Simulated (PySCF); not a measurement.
# BClGeH4O2: core binding energies at several levels of theory, part 3 of 3

PySCF 2.14.0. Atoms count from 0. The steps go on from the part before.

**10. X-ray photoelectron lines: SCAN, non-relativistic**

What the job is given:

```
{"job": {"kind": "xps", "x2c": false}, "charge": 0, "multiplicity": 1}
O      1.256777     0.784008     1.157796
B      1.938057     0.405106     0.049726
O      1.507629    -0.492883    -0.871186
Ge     3.800055     1.262064    -0.281838
Cl     5.123821     0.626184     1.335628
H      0.404438     0.351781     1.291165
H      0.645879    -0.890244    -0.697277
H      4.482601     0.790319    -1.578158
H      3.805284     2.802167    -0.240365
```

Level: delta-SCF UKS SCAN, pcX-2 on the ionised atom, pcseg-1 elsewhere, non-relativistic.

Output:

```text
ground state, core basis on atom 0 (O), 138 functions
  cycle   1  E = -2714.58278659  |g| = 9.49e-01
  cycle   2  E = -2714.27469953  |g| = 1.58e+00
  cycle   3  E = -2714.74445549  |g| = 1.41e-01
  cycle   4  E = -2714.74738030  |g| = 7.58e-02
  cycle   5  E = -2714.74836083  |g| = 2.50e-02
  cycle   6  E = -2714.74847061  |g| = 5.36e-03
  cycle   7  E = -2714.74847553  |g| = 2.30e-03
  cycle   8  E = -2714.74847819  |g| = 4.04e-04
  E(ground) = -2714.88820330 Eh
hole in O 1s of atom 0
  cycle   1  E = -2694.11906360  |g| = 2.21e+00
  cycle   2  E = -2691.67237043  |g| = 2.61e+00
  cycle   3  E = -2694.54368135  |g| = 7.90e-01
  cycle   4  E = -2694.83993528  |g| = 4.26e-01
  cycle   5  E = -2694.90663261  |g| = 2.04e-01
  cycle   6  E = -2694.92101784  |g| = 7.17e-02
  cycle   7  E = -2694.92366364  |g| = 1.95e-02
  cycle   8  E = -2694.92388876  |g| = 5.27e-03
  cycle   9  E = -2694.92390838  |g| = 9.85e-04
  cycle  10  E = -2694.92390779  |g| = 3.72e-04
  E(ion) = -2695.06437009 Eh   <S^2> = 0.7613   hole on atom = 1.000   binding energy = 539.434 eV
ground state, core basis on atom 1 (B), 138 functions
  cycle   1  E = -2714.71847664  |g| = 8.09e-02
  cycle   2  E = -2714.71622540  |g| = 1.32e-01
  cycle   3  E = -2714.71949235  |g| = 1.44e-02
  cycle   4  E = -2714.71950609  |g| = 1.12e-02
  cycle   5  E = -2714.71952913  |g| = 1.65e-03
  cycle   6  E = -2714.71953263  |g| = 2.71e-04
  E(ground) = -2714.86275355 Eh
hole in B 1s of atom 1
  cycle   1  E = -2707.04872693  |g| = 1.17e+00
  cycle   2  E = -2704.55980869  |g| = 2.10e+00
  cycle   3  E = -2707.23810636  |g| = 5.33e-01
  cycle   4  E = -2707.42244137  |g| = 2.43e-01
  cycle   5  E = -2707.44515365  |g| = 1.35e-01
  cycle   6  E = -2707.45202434  |g| = 5.26e-02
  cycle   7  E = -2707.45303907  |g| = 2.21e-02
  cycle   8  E = -2707.45321290  |g| = 8.62e-03
  cycle   9  E = -2707.45325039  |g| = 2.58e-03
  cycle  10  E = -2707.45325600  |g| = 1.01e-03
  cycle  11  E = -2707.45325798  |g| = 3.61e-04
  E(ion) = -2707.59542548 Eh   <S^2> = 0.7736   hole on atom = 1.000   binding energy = 197.754 eV
ground state, core basis on atom 4 (Cl), 149 functions
  cycle   1  E = -2714.74382421  |g| = 3.69e-02
  cycle   2  E = -2714.74384721  |g| = 2.27e-02
  cycle   3  E = -2714.74393821  |g| = 8.36e-03
  cycle   4  E = -2714.74395977  |g| = 2.42e-03
  cycle   5  E = -2714.74396039  |g| = 8.69e-04
  cycle   6  E = -2714.74395939  |g| = 1.15e-04
  E(ground) = -2714.86847086 Eh
hole in Cl 1s of atom 4
  cycle   1  E = -2609.95253100  |g| = 5.42e+00
  cycle   2  E = -2610.55661552  |g| = 2.08e+00
  cycle   3  E = -2611.01170136  |g| = 6.20e-01
  cycle   4  E = -2611.16374847  |g| = 2.11e-01
  cycle   5  E = -2611.18157222  |g| = 1.21e-01
  cycle   6  E = -2611.18665286  |g| = 3.98e-02
  cycle   7  E = -2611.18718489  |g| = 1.37e-02
  cycle   8  E = -2611.18726981  |g| = 3.62e-03
  cycle   9  E = -2611.18727281  |g| = 1.47e-03
  cycle  10  E = -2611.18727569  |g| = 4.35e-04
  E(ion) = -2611.32229459 Eh   <S^2> = 0.7522   hole on atom = 1.000   binding energy = 2817.635 eV
hole in Cl 2p of atom 4
  cycle   1  E = -2706.70934801  |g| = 1.70e+00
  cycle   2  E = -2706.80005205  |g| = 1.19e+00
  cycle   3  E = -2707.15783781  |g| = 1.69e-01
  cycle   4  E = -2707.16914589  |g| = 1.09e-01
  cycle   5  E = -2707.17373130  |g| = 5.91e-02
  cycle   6  E = -2707.17503982  |g| = 1.36e-02
  cycle   7  E = -2707.17511689  |g| = 4.45e-03
  cycle   8  E = -2707.17512903  |g| = 1.25e-03
  cycle   9  E = -2707.17512876  |g| = 3.91e-04
  E(ion) = -2707.31036024 Eh   <S^2> = 0.7518   hole on atom = 1.001   binding energy = 205.667 eV
  2p3/2 = 205.082 eV   2p1/2 = 206.708 eV
```

It took 29 s on 1 thread of Arm Neoverse N1, shared host; peak memory 0.47 GiB.

The holes in one table. −ε is the ground-state orbital energy:

| hole | stands for | environment | ΔSCF (eV; 2p as the shell's mean) | −ε (eV) | ⟨S²⟩ |
| --- | --- | --- | --- | --- | --- |
| O1s on O0 | O0, O2 | oxygen bonded to B, H | 539.43 | 517.4 | 0.761 |
| B1s on B1 | B1 | boron bonded to Ge, 2 O | 197.75 | 181.8 | 0.774 |
| Cl1s on Cl4 | Cl4 | chlorine bonded to Ge | 2817.63 | 2752.9 | 0.752 |
| Cl2p on Cl4 | Cl4 | chlorine bonded to Ge | 205.62 | 192.6 | 0.752 |

Each hole run stands for the others of its class of like atoms.

With the spin-orbit splitting: Cl4 2p3/2 205.08, 2p1/2 206.71 eV. The table gives each 2p level as the mean over the whole 2p shell (two parts 2p3/2, one part 2p1/2), which differs a little from the single hole in the log.

**11. Outcome**

This closing draws on all 3 parts.

| quantity | value |
| --- | --- |
| point group | C1 |
| rotational constants (main isotopes) | 3.95, 1.44, 1.25 GHz |
| O1s binding energies, SCAN/pcX-2 | O0 539.82 eV |
| B1s binding energies, SCAN/pcX-2 | B1 197.82 eV |
| Cl1s binding energies, SCAN/pcX-2 | Cl4 2827.65 eV |
| Cl2p binding energies, SCAN/pcX-2 | Cl4 205.61 eV |
| O1s binding energies, B3LYP/pcX-2 | O0 539.62 eV |
| B1s binding energies, B3LYP/pcX-2 | B1 198.10 eV |
| Cl1s binding energies, B3LYP/pcX-2 | Cl4 2825.21 eV |
| Cl2p binding energies, B3LYP/pcX-2 | Cl4 205.18 eV |
| O1s binding energies, PBE0/pcX-2 | O0 539.10 eV |
| B1s binding energies, PBE0/pcX-2 | B1 197.45 eV |
| Cl1s binding energies, PBE0/pcX-2 | Cl4 2824.60 eV |
| Cl2p binding energies, PBE0/pcX-2 | Cl4 205.00 eV |
| O1s binding energies, PBE/pcX-2 | O0 538.76 eV |
| B1s binding energies, PBE/pcX-2 | B1 196.85 eV |
| Cl1s binding energies, PBE/pcX-2 | Cl4 2823.14 eV |
| Cl2p binding energies, PBE/pcX-2 | Cl4 204.55 eV |
| O1s binding energies, HF/pcX-2 | O0 539.29 eV |
| B1s binding energies, HF/pcX-2 | B1 198.20 eV |
| Cl1s binding energies, HF/pcX-2 | Cl4 2828.61 eV |
| Cl2p binding energies, HF/pcX-2 | Cl4 205.06 eV |
| O1s binding energies, SCAN/pcX-1 | O0 539.90 eV |
| B1s binding energies, SCAN/pcX-1 | B1 197.84 eV |
| Cl1s binding energies, SCAN/pcX-1 | Cl4 2827.66 eV |
| Cl2p binding energies, SCAN/pcX-1 | Cl4 205.69 eV |
| O1s binding energies, SCAN/def2-TZVP | O0 540.43 eV |
| B1s binding energies, SCAN/def2-TZVP | B1 198.12 eV |
| Cl1s binding energies, SCAN/def2-TZVP | Cl4 2831.81 eV |
| Cl2p binding energies, SCAN/def2-TZVP | Cl4 206.17 eV |
| O1s binding energies, SCAN/pcX-2, non-relativistic | O0 539.43 eV |
| B1s binding energies, SCAN/pcX-2, non-relativistic | B1 197.75 eV |
| Cl1s binding energies, SCAN/pcX-2, non-relativistic | Cl4 2817.63 eV |
| Cl2p binding energies, SCAN/pcX-2, non-relativistic | Cl4 205.62 eV |

Single values in the summary come from the first run of each kind that ended normally (SCAN/pcX-2), which need not be the best level. Relaxing lowered the energy by 0.164 eV in 9 steps; the close pair that moved most is Ge3–Cl4, from 2.098 to 2.185 Å.
